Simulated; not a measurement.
# Zr3S: the cost of one run

Method: DFT PBE, scalar-relativistic, plane waves, PAW.

## (1) Starting point

The structure is trigonal, space group R-3c (No. 167). The conventional cell has a = 5.927 Å, b = 5.927 Å, c = 16.416 Å, α = 90.00°, β = 90.00°, γ = 120.00°. Zr (site symmetry 2) has 2 S at 2.39 Å as nearest neighbours. Around S (site symmetry -3) lie 6 Zr at 2.39 Å.

Structure file:

```cif
data_structure
_symmetry_space_group_name_H-M 'P 1'
_symmetry_Int_Tables_number 1
_cell_length_a 6.4537
_cell_length_b 6.4537
_cell_length_c 6.4537
_cell_angle_alpha 54.667
_cell_angle_beta 54.667
_cell_angle_gamma 54.667
_cell_volume 166.45
loop_
_atom_site_label
_atom_site_type_symbol
_atom_site_fract_x
_atom_site_fract_y
_atom_site_fract_z
_atom_site_occupancy
Zr1 Zr 0.09000 0.41000 0.75000 1
Zr2 Zr 0.75000 0.09000 0.41000 1
Zr3 Zr 0.41000 0.75000 0.09000 1
Zr4 Zr 0.91000 0.59000 0.25000 1
Zr5 Zr 0.25000 0.91000 0.59000 1
Zr6 Zr 0.59000 0.25000 0.91000 1
S1 S 0.50000 0.50000 0.50000 1
S2 S 0.00000 0.00000 0.00000 1
```

This is a trial structure built by rule; it need not be a known or stable form of this composition.

(A quick probe on a coarse mesh, which set the mesh and smearing, is not shown.)

## (3) Coarse relaxation

Input file input.yaml:

```yaml
crystal:
  lattice:
    - [2.9633459367, 1.7108885742, 5.4718857868]
    - [-2.9633459367, 1.7108885742, 5.4718857868]
    - [0.0, -3.4217771485, 5.4718857868]
  atoms:
    - { symbol: Zr, position: [0.09, 0.41, 0.75] }
    - { symbol: Zr, position: [0.75, 0.09, 0.41] }
    - { symbol: Zr, position: [0.41, 0.75, 0.09] }
    - { symbol: Zr, position: [0.91, 0.59, 0.25] }
    - { symbol: Zr, position: [0.25, 0.91, 0.59] }
    - { symbol: Zr, position: [0.59, 0.25, 0.91] }
    - { symbol: S, position: [0.5, 0.5, 0.5] }
    - { symbol: S, position: [0.0, 0.0, 0.0] }
basis:
  ecutwfc: 420
kpoints:
  mp_grid: { grid: [6, 6, 6] }
hamiltonian:
  xc: pbe
scf:
  occupations: { method: gaussian, width: 0.1 }
output:
  forces: true
  stress: true
  eigenvalues: true
relax:
  adjacent_minimum: "off"
  f_tol: 0.05
  max_steps: 80
  cell: { stress_tol: 0.5 }
```

On the command line:

```bash
> dft run input.yaml --threads 4 --pin off --max-ram 12288MiB --backend cpu --events-out ev --progress --plain --runs-dir out
```

**Question.** How long does this run take on 4 threads of Intel Xeon 6975P-C (Granite Rapids), shared host, and how much memory does it need?

About 15 s, with a peak of 0.77 GiB.
